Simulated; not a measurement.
Task: an active-space calculation of GeH4OS, SMILES [OH][GeH2][SH], with the Python package of the program (0.2.0). Give the script and its output. Settings: SC-NEVPT2, def2-SVP basis, multiplicity 1.

```xyz
7

O    -1.6197   -0.7545   -0.0212
Ge   -0.1023    0.1444   -0.0769
S     1.4633   -1.1894    0.6830
H    -2.2446   -0.0428   -0.3927
H     0.2324    0.5449   -1.5534
H    -0.1786    1.4342    0.8062
H     2.5106   -0.2049    0.5094
```

The script, `run_cas.py`:
```python
"""Active-space calculation on GeH4OS."""

import dft as az

geometry_ang = [
    ("O", [-1.6197, -0.7545, -0.0212]),
    ("Ge", [-0.1023, 0.1444, -0.0769]),
    ("S", [1.4633, -1.1894, 0.683]),
    ("H", [-2.2446, -0.0428, -0.3927]),
    ("H", [0.2324, 0.5449, -1.5534]),
    ("H", [-0.1786, 1.4342, 0.8062]),
    ("H", [2.5106, -0.2049, 0.5094]),
]
system = az.Crystal.molecule()
for symbol, xyz in geometry_ang:
    system = system.atom(symbol, xyz)

model = system.calculation()
model = model.basis(gaussian="def2-SVP").correlation(active_electrons=4, active_orbitals=5)
for method in ["sc_nevpt2"]:
    r = (model if method is None else model.correlation(method)).run(threads=1, pin="off").report
    space = r["configurations"]
    state = space["states"][0]
    print(method or "casscf", f"total {r['free_energy_ev'] / 27.211386246:.6f} Ha, active-space state {state['energy']['hartree']:.6f} Ha, mean field {r['reference_energy_ev'] / 27.211386246:.6f} Ha")
    print("  determinants", state["n_determinants"], " natural occupations", [round(n, 3) for n in space["natural_occupations"]])
```

```console
$ python run_cas.py
RunWarning: the results are in doubt because another end's mean lies 0.413 eV lower, and its corrected mean 0.285 eV higher
sc_nevpt2 total -2550.220655 Ha, active-space state -2549.706787 Ha, mean field -2549.662186 Ha
  determinants 100  natural occupations [1.974, 1.968, 0.032, 0.024, 0.002]
```
(Warnings from the package without file and line.)

Notes:
- Total energies depend on the basis set; only differences at equal settings carry meaning.
- The geometry is a force-field or estimated start, not a minimum of this method, and the basis set is short of its limit. The active space starts as a window about the frontier orbitals and is then optimised, not chosen by chemistry.
- A lower CASSCF solution was found and passed over, so the printed active-space state isn't the lowest.
- The whole script took 17 s on 1 thread of Arm Neoverse V2, with other jobs on the host, peak memory 0.28 GiB.

(Lines on the test bed's own set-up are left out of the output.)
